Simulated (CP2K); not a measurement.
**ZrO (SMILES [O][Zr]): Pade/SZV-MOLOPT-SR-GTH (core potential)**

What is the vertical singlet–triplet gap of ZrO at Pade/SZV-MOLOPT-SR-GTH (core potential)? 

The results are computed with CP2K 2026.2.

3 further runs of the same task are left out: 3 that didn't finish.

## 1. The system as given

The species is ZrO (2 atoms), meant as a singlet with charge 0. As SMILES, `[O][Zr]`. The bond length is the measured one.

Bond lengths: O1–Zr2 1.712 Å.

## 2. The energy at Pade/SZV-MOLOPT-SR-GTH (core potential)

Contents of molecule.inp:

```
&GLOBAL
  PROJECT_NAME molecule
  RUN_TYPE ENERGY
  PRINT_LEVEL MEDIUM
&END
&FORCE_EVAL
  METHOD Quickstep
  &DFT
    BASIS_SET_FILE_NAME BASIS_MOLOPT
    POTENTIAL_FILE_NAME GTH_POTENTIALS
    &QS
      METHOD GPW
      EPS_DEFAULT 1.0E-10
    &END
    &MGRID
      CUTOFF 400
      REL_CUTOFF 50
      NGRIDS 4
    &END
    &POISSON
      PERIODIC NONE
      POISSON_SOLVER MULTIPOLE
    &END
    &SCF
      SCF_GUESS ATOMIC
      EPS_SCF 1.0E-06
      MAX_SCF 40
      &OT
        MINIMIZER CG
        PRECONDITIONER FULL_ALL
      &END
      &OUTER_SCF
        EPS_SCF 1.0E-06
        MAX_SCF 10
      &END
    &END
    &XC
      &XC_FUNCTIONAL PADE
      &END
    &END
    &PRINT
      &MOMENTS
        PERIODIC F
        REFERENCE COM
        MAX_MOMENT 1
      &END
      &MO_CUBES
        NLUMO 3
        NHOMO -1
        WRITE_CUBE F
      &END
      &HIRSHFELD OFF
      &END
    &END
  &END
  &SUBSYS
    &CELL
      ABC 7 7 8.7
      PERIODIC NONE
    &END
    &COORD
      O      3.500000     3.500000     3.494200
      Zr     3.500000     3.500000     5.205800
    &END
    &KIND O
      BASIS_SET SZV-MOLOPT-SR-GTH-q6
      POTENTIAL GTH-PADE-q6
    &END
    &KIND Zr
      BASIS_SET SZV-MOLOPT-SR-GTH-q12
      POTENTIAL GTH-PADE-q12
    &END
  &END
&END
```

Run with:

```console
$ OMP_NUM_THREADS=1 cp2k.psmp molecule.inp > molecule.out
```

The log of the run (excerpt; [...] marks lines left out):

```text
CP2K| version string:                                       CP2K version 2026.2
[...]
 GLOBAL| Method name                                                        CP2K
[...]
 GLOBAL| Run type                                                         ENERGY
[...]
 DFT| Spin restricted Kohn-Sham (RKS) calculation                            RKS
 DFT| Multiplicity                                                             1
[...]
 DFT| Charge                                                                   0
[...]
 FUNCTIONAL| PADE:
 QS| Method:                                                                 GPW
[...]
 QS| Density cutoff [a.u.]:                                                200.0
[...]
 QS| Relative density cutoff [a.u.]:                                        25.0
[...]
                             - Atoms:                                          2
[...]
                             - Spherical basis functions:                     14
[...]
 Number of electrons:                                                         18
[...]
     1 OT CG       0.15E+00    0.2     0.33506287       -61.6166310616 -6.16E+01
[...]
    37 OT CG       0.11E+00    0.2     0.00000099       -63.0003769938 -1.91E-11
  *** SCF run converged in    37 steps ***
[...]
  Overlap energy of the core charge distribution:               0.00000002537096
  Self energy of the core charge distribution:               -127.44098521421533
  Core Hamiltonian energy:                                     30.56245557183297
  Hartree energy:                                              42.94043917097920
  Exchange-correlation energy:                                 -9.06228654773903
  Total energy:                                               -63.00037699377123
[...]
                     Mulliken Population Analysis
 #  Atom  Element  Kind  Atomic population                           Net charge
       1     O        1          6.379167                             -0.379167
       2     Zr       2         11.620833                              0.379167
 # Total charge                             18.000000                 -0.000000
[...]
  Dipole moment [Debye]
    X= -0.1845724E-05 Y= -0.1917960E-05 Z=  0.3968892E+01  Total=      3.9688915
[...]
 HOMO - LUMO gap [eV] :    0.073717
 ENERGY| Total FORCE_EVAL ( QS ) energy [hartree]            -63.000376993771226
[...]
```

Wall time 12 s (1 thread of Arm Neoverse V1, shared host); peak memory 0.41 GiB.

## 3. The triplet, same level

Contents of calc.inp:

```
&GLOBAL
  PROJECT calc
  RUN_TYPE ENERGY
  PRINT_LEVEL MEDIUM
&END GLOBAL

&FORCE_EVAL
  METHOD QUICKSTEP
  &DFT
    BASIS_SET_FILE_NAME BASIS_MOLOPT
    POTENTIAL_FILE_NAME GTH_POTENTIALS
    CHARGE 0
    MULTIPLICITY 3
    UNRESTRICTED_KOHN_SHAM T
    &QS
      METHOD GPW
      EPS_DEFAULT 1.0E-10
    &END QS
    &MGRID
      CUTOFF 400
      REL_CUTOFF 50
      NGRIDS 4
    &END MGRID
    &POISSON
      PERIODIC NONE
      POISSON_SOLVER MULTIPOLE
    &END POISSON
    &SCF
      SCF_GUESS ATOMIC
      EPS_SCF 1.0E-06
      MAX_SCF 40
      &OT ON
        MINIMIZER CG
        PRECONDITIONER FULL_SINGLE_INVERSE
        LINESEARCH 3PNT
      &END OT
      &OUTER_SCF
        EPS_SCF 1.0E-06
        MAX_SCF 10
      &END OUTER_SCF
    &END SCF
    &XC
      &XC_FUNCTIONAL PADE
      &END XC_FUNCTIONAL
    &END XC
    &PRINT
      &MOMENTS
        PERIODIC F
        REFERENCE COM
        MAX_MOMENT 1
      &END MOMENTS
      &MO_CUBES
        NLUMO 5
        NHOMO -1
        WRITE_CUBE F
      &END MO_CUBES
      &HIRSHFELD OFF
      &END HIRSHFELD
    &END PRINT
  &END DFT
  &SUBSYS
    &CELL
      ABC [angstrom] 7 7 8.7
      PERIODIC NONE
    &END CELL
    &COORD
      UNIT bohr
      O      0.0000000     0.0000000     0.0000000
      Zr     0.0000000     0.0000000     3.2344552
    &END COORD
    &TOPOLOGY
      &CENTER_COORDINATES
      &END CENTER_COORDINATES
    &END TOPOLOGY
    &KIND O
      BASIS_SET SZV-MOLOPT-SR-GTH-q6
      POTENTIAL GTH-PADE-q6
    &END KIND
    &KIND Zr
      BASIS_SET SZV-MOLOPT-SR-GTH-q12
      POTENTIAL GTH-PADE-q12
    &END KIND
  &END SUBSYS
&END FORCE_EVAL
```

Run with:

```console
$ OMP_NUM_THREADS=1 cp2k.psmp -i calc.inp -o calc.out
```

The log of the run (excerpt; [...] marks lines left out):

```text
CP2K| version string:                                       CP2K version 2026.2
[...]
 GLOBAL| Method name                                                        CP2K
[...]
 GLOBAL| Run type                                                         ENERGY
[...]
 DFT| Spin unrestricted (spin-polarized) Kohn-Sham calculation               UKS
 DFT| Multiplicity                                                             3
[...]
 DFT| Charge                                                                   0
[...]
 FUNCTIONAL| PADE:
 QS| Method:                                                                 GPW
[...]
 QS| Density cutoff [a.u.]:                                                200.0
[...]
 QS| Relative density cutoff [a.u.]:                                        25.0
[...]
                             - Atoms:                                          2
[...]
                             - Spherical basis functions:                     14
[...]
 Number of electrons:                                                         10
[...]
     1 OT CG       0.64E-01    0.3     0.25085679       -60.9207105163 -6.09E+01
[...]
    29 OT CG       0.41E-01    0.4     0.00000075       -62.9951444731 -1.75E-11
  *** SCF run converged in    29 steps ***
[...]
  Overlap energy of the core charge distribution:               0.00000002537098
  Self energy of the core charge distribution:               -127.44098521421533
  Core Hamiltonian energy:                                     31.52309372971547
  Hartree energy:                                              42.23760504682470
  Exchange-correlation energy:                                 -9.31485806075903
  Total energy:                                               -62.99514447306321
[...]
                     Mulliken Population Analysis
 #  Atom  Element  Kind  Atomic population (alpha,beta) Net charge  Spin moment
       1     O        1         3.188748     3.272430    -0.461178    -0.083682
       2     Zr       2         6.811252     4.727570     0.461178     2.083682
 # Total charge and spin       10.000000     8.000000    -0.000000     2.000000
[...]
  Dipole moment [Debye]
    X= -0.2642283E-06 Y= -0.1196760E-05 Z=  0.4878716E+01  Total=      4.8787162
[...]
 HOMO - LUMO gap [eV] :    3.081584
 ENERGY| Total FORCE_EVAL ( QS ) energy [hartree]            -62.995144473063213
[...]
```

Run time: 97 s. Hardware: 1 thread of Arm Neoverse V1, shared host; peak memory 0.45 GiB.

## 4. Summary of results

Level: Pade/SZV-MOLOPT-SR-GTH (core potential).

| quantity | value |
| --- | --- |
| singlet: total energy | -63.00038 Eh |
| singlet: dipole moment | 3.97 D |
| singlet: HOMO energy | -4.11 eV |
| singlet: LUMO energy | -4.03 eV |
| singlet: HOMO–LUMO gap | 0.07 eV |
| triplet: total energy | -62.99514 Eh |
| triplet: dipole moment | 4.88 D |
| triplet: HOMO energy (highest over α and β) | -2.06 eV |
| triplet: ⟨S²⟩ | 2.007 |
| vertical energy of the triplet above the singlet | 0.142 eV |

At this shape the triplet lies 0.14 eV (3.3 kcal/mol) above the singlet. In a minimal basis such a difference can be off by several eV, whatever the method.
